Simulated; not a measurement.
# interstitial H in Ge: molecular dynamics, part 3 of 3

Purpose: to see whether the interstitial stays in its void or moves on. The start is relaxed first. Runs: 120 steps of 0.75 fs at constant energy, with velocities drawn for 3000 K; 220 steps of 0.5 fs under a Nosé-Hoover thermostat at 2100 K. The host cell (diamond) has 16 atoms; the extra atom is the last.

DFT PBE, plane waves, PAW, scalar-relativistic, no spin polarisation. Earlier steps stand in the parts before.

## (10) Snapshots as a file

Extended XYZ, with forces in eV/Å:

```xyz
17
Lattice="0.000 5.660 5.660 5.660 0.000 5.660 5.660 5.660 0.000" Properties=species:S:1:pos:R:3:forces:R:3 pbc="T T T" time_fs=18.5 T=1784 dE=0.6746
Ge    0.283    0.386    0.080    0.937    0.076    0.113
Ge    1.865    1.896    1.483   -0.413   -0.516    0.856
Ge    2.574    3.546   -0.197   -0.166   -0.537   -1.096
Ge    4.509    4.355    0.983   -0.219   -0.278    1.068
Ge    2.860    0.010    3.001   -0.377   -0.797   -1.220
Ge    4.043    1.387    4.648    0.012   -0.571    0.398
Ge    5.096    2.249    2.650   -0.205    0.248   -1.009
Ge    6.340    4.170    3.484    1.295    1.163    0.672
Ge    0.112    2.906    3.201   -0.073    0.050   -2.413
Ge    1.510    4.084    4.640    0.310    1.816   -0.396
Ge    2.944    5.368    2.810    0.805   -1.388    0.562
Ge    4.276    6.980    4.028   -0.648    0.235    1.406
Ge    2.831    2.865    6.146   -0.476   -1.230    0.716
Ge    4.548    4.310    6.958   -1.243   -0.825    3.134
Ge    5.729    5.589    5.527   -0.181    0.254   -2.602
Ge    7.055    6.496    7.164    0.234    2.348    0.265
H     3.279    8.369    8.602    0.407   -0.049   -0.452
17
Lattice="0.000 5.660 5.660 5.660 0.000 5.660 5.660 5.660 0.000" Properties=species:S:1:pos:R:3:forces:R:3 pbc="T T T" time_fs=36.5 T=1534 dE=1.3474
Ge    0.292    0.331    0.019    1.094    0.119    0.588
Ge    1.781    1.990    1.487   -0.280   -1.202    0.174
Ge    2.681    3.537   -0.216   -0.510   -0.455   -1.108
Ge    4.601    4.226    1.047   -0.046    1.187    0.252
Ge    2.894    0.048    3.015   -1.173   -1.282   -1.829
Ge    4.068    1.280    4.614    0.029    0.510    1.098
Ge    5.032    2.315    2.593    0.670   -1.342   -0.406
Ge    6.211    4.190    3.544    1.527    1.645    0.732
Ge    0.120    2.804    3.202   -0.363    0.434   -2.703
Ge    1.490    4.084    4.508    0.804    1.286    0.999
Ge    2.950    5.364    2.965    1.014   -0.803   -0.325
Ge    4.298    7.001    4.182   -2.092    0.993    0.315
Ge    2.866    2.891    6.144   -1.743   -2.182   -0.711
Ge    4.409    4.337    6.936    0.971    1.026    2.599
Ge    5.725    5.786    5.490   -0.619   -2.039   -0.975
Ge    7.153    6.407    7.083    1.042    2.377    0.989
H     3.599    8.798    8.211   -0.326   -0.275    0.313
17
Lattice="0.000 5.660 5.660 5.660 0.000 5.660 5.660 5.660 0.000" Properties=species:S:1:pos:R:3:forces:R:3 pbc="T T T" time_fs=55.0 T=1855 dE=1.1570
Ge    0.349    0.275   -0.018    0.698   -0.030    0.972
Ge    1.684    2.040    1.499    1.057   -1.137   -0.582
Ge    2.775    3.506   -0.286   -0.369   -0.495   -0.640
Ge    4.694    4.140    1.127   -0.568    2.442   -0.772
Ge    2.878    0.034    2.952   -1.520   -0.851   -0.985
Ge    4.095    1.184    4.624   -0.314    0.729    0.588
Ge    4.991    2.330    2.515    0.208   -1.834    1.008
Ge    6.141    4.280    3.640    1.394    0.566    0.146
Ge    0.110    2.716    3.087   -1.036    1.115   -0.766
Ge    1.497    4.136    4.408   -0.293   -0.759    1.295
Ge    3.004    5.322    3.115    1.588    0.325   -1.556
Ge    4.225    7.077    4.359   -3.268    2.652   -1.221
Ge    2.833    2.827    6.115   -0.952   -1.102   -0.881
Ge    4.297    4.402    7.029    1.235    0.423    1.231
Ge    5.705    5.907    5.411    1.263   -2.903    1.790
Ge    7.300    6.417    7.036    0.529    1.188    0.512
H     3.171    8.535    8.337    0.348   -0.329   -0.140
17
Lattice="0.000 5.660 5.660 5.660 0.000 5.660 5.660 5.660 0.000" Properties=species:S:1:pos:R:3:forces:R:3 pbc="T T T" time_fs=73.5 T=2352 dE=1.0515
Ge    0.446    0.217   -0.015    0.113    0.464    0.942
Ge    1.623    2.037    1.478    1.667   -1.401   -2.137
Ge    2.857    3.455   -0.392   -1.285    1.388    0.542
Ge    4.769    4.153    1.184   -0.871    1.853   -0.656
Ge    2.785   -0.020    2.845   -2.030    0.271    1.573
Ge    4.112    1.109    4.663   -0.316    0.188   -0.136
Ge    4.967    2.261    2.471    1.525   -1.530    1.225
Ge    6.131    4.403    3.747    1.250   -1.269   -1.417
Ge    0.048    2.673    2.925   -2.156    1.776    1.494
Ge    1.494    4.162    4.357   -0.728   -1.753    0.563
Ge    3.137    5.290    3.210    1.535    0.947   -1.532
Ge    4.009    7.265    4.503    0.282   -0.706   -1.296
Ge    2.753    2.709    6.041    0.777    1.692   -0.640
Ge    4.234    4.488    7.185    1.608   -1.559   -1.244
Ge    5.724    5.919    5.397   -0.384   -0.003    2.368
Ge    7.485    6.483    7.013   -0.646   -0.756    0.820
H     3.326    7.586    8.113   -0.342    0.397   -0.468
17
Lattice="0.000 5.660 5.660 5.660 0.000 5.660 5.660 5.660 0.000" Properties=species:S:1:pos:R:3:forces:R:3 pbc="T T T" time_fs=91.5 T=2316 dE=1.8963
Ge    0.556    0.174    0.028   -0.336    0.584    0.113
Ge    1.621    1.976    1.371    1.022   -0.522   -0.447
Ge    2.880    3.480   -0.479   -3.587    6.111    2.173
Ge    4.811    4.248    1.219   -0.813    0.343    0.216
Ge    2.600   -0.071    2.789   -1.243    1.142    1.337
Ge    4.114    1.041    4.699   -0.237   -0.100   -0.701
Ge    4.996    2.119    2.473    0.470   -0.566   -0.174
Ge    6.177    4.483    3.804    0.774   -1.688   -1.577
Ge   -0.105    2.702    2.809   -1.037    0.867    1.195
Ge    1.463    4.117    4.328    0.107   -0.963   -0.656
Ge    3.344    5.295    3.245    0.125    0.385   -0.581
Ge    3.790    7.424    4.590    4.133   -6.261   -2.748
Ge    2.698    2.654    5.932    1.449    2.815   -0.698
Ge    4.237    4.520    7.304    1.288   -1.207   -1.746
Ge    5.735    5.921    5.488   -1.205    1.286    2.371
Ge    7.656    6.522    7.028   -1.320   -2.104    1.349
H     3.545    7.594    7.155    0.409   -0.122    0.573
17
Lattice="0.000 5.660 5.660 5.660 0.000 5.660 5.660 5.660 0.000" Properties=species:S:1:pos:R:3:forces:R:3 pbc="T T T" time_fs=110.0 T=2959 dE=0.9787
Ge    0.661    0.149    0.077   -0.773   -0.373   -1.181
Ge    1.657    1.893    1.228    0.577    1.183    1.156
Ge    2.768    3.735   -0.489   -0.762    1.490    1.128
Ge    4.819    4.370    1.264   -0.670   -0.834    0.433
Ge    2.353   -0.078    2.784    1.597    1.667   -0.767
Ge    4.104    0.962    4.707   -0.103   -0.420   -0.498
Ge    5.071    1.940    2.488    0.274    0.192   -0.877
Ge    6.256    4.496    3.803   -1.203   -1.490    0.328
Ge   -0.314    2.771    2.738    1.134   -1.279    1.163
Ge    1.429    4.024    4.268    0.118    0.354   -1.036
Ge    3.578    5.316    3.254   -0.846   -0.523   -0.248
Ge    3.707    7.368    4.580    1.599   -1.093   -0.652
Ge    2.699    2.707    5.787    1.040    0.523    0.577
Ge    4.292    4.504    7.358   -0.919    0.964   -1.378
Ge    5.698    5.972    5.688   -0.378    0.152    0.681
Ge    7.786    6.482    7.099   -0.927   -0.702    0.482
H     4.148    7.219    6.576    0.243    0.190    0.688
```

Reading of run 2. Against a set 2100 K the second half averages 2393 K, going from 1855 to 2959 K over that half. The conserved energy strays from its start by at most 0.04 meV/atom, under 0.1 % of the mean kinetic energy, which is good for a step of 0.5 fs. The bonding pattern changes, first at 80.5 fs: Ge2–H17 forms. The atom that moves most swings out by 1.58 Å (the median distance to the nearest neighbour, bonds to H left out, is 2.39 Å), and none ends a neighbour distance from its start; hydrogen changes partners, as the bond table shows. The interstitial H17 strays up to 1.58 Å from where this run began and ends 1.58 Å from it (the host's drift taken out).

## (11) Results

This closing draws on all 3 parts.

| quantity | value |
| --- | --- |
| relaxation of the start | 10 moves, 0.273 eV lower |
| run 1: length | 120 steps of 0.75 fs |
| run 1: temperature, first and last step | 3000 and 1380 K |
| run 1: temperature, second half | mean 1510 K, from 1175 to 1706 K |
| run 1: potential energy, second half | +181 meV/atom from this run's first step |
| run 1: largest change of the total energy | 0.08 meV/atom |
| run 1: mean square displacement, second half | H 0.486, Ge 0.145 Å² |
| run 2: length | 220 steps of 0.5 fs |
| run 2: temperature, first and last step | 2100 and 2959 K |
| run 2: temperature, second half | mean 2393 K, from 1855 to 2979 K |
| run 2: potential energy, second half | +76 meV/atom from this run's first step |
| run 2: largest change of the conserved energy | 0.04 meV/atom |
| run 2: mean square displacement, second half | H 0.743, Ge 0.236 Å² |

What this shows: Mean temperatures of the second halves: 1510 K, 2393 K. Bonds changed in run 1, run 2. In the last run: the interstitial H17 strays up to 1.58 Å from where this run began and ends 1.58 Å from it (the host's drift taken out). A run of 110 fs with 17 atoms shows the motion but fixes no equilibrium value. The nuclei move classically, without zero-point motion, which matters most for hydrogen. The cell holds an odd number of electrons and spin is off, so an unpaired electron is smeared over both spins. Accuracy level and mesh were kept low to afford the steps.

Wall times with 17 atoms in the input: PBE relaxation, 1.7 min; PBE dynamics run (2 runs), 15 to 28 min each. They ran on 2 threads of Arm Neoverse V2. Launch command: `dft run input.yaml --threads 2 --pin off --max-ram 5120MiB --backend cpu --events-out ev --progress --plain --runs-dir out`. This isn't a like-for-like benchmark. The machines were shared with other jobs. The program was a development build.
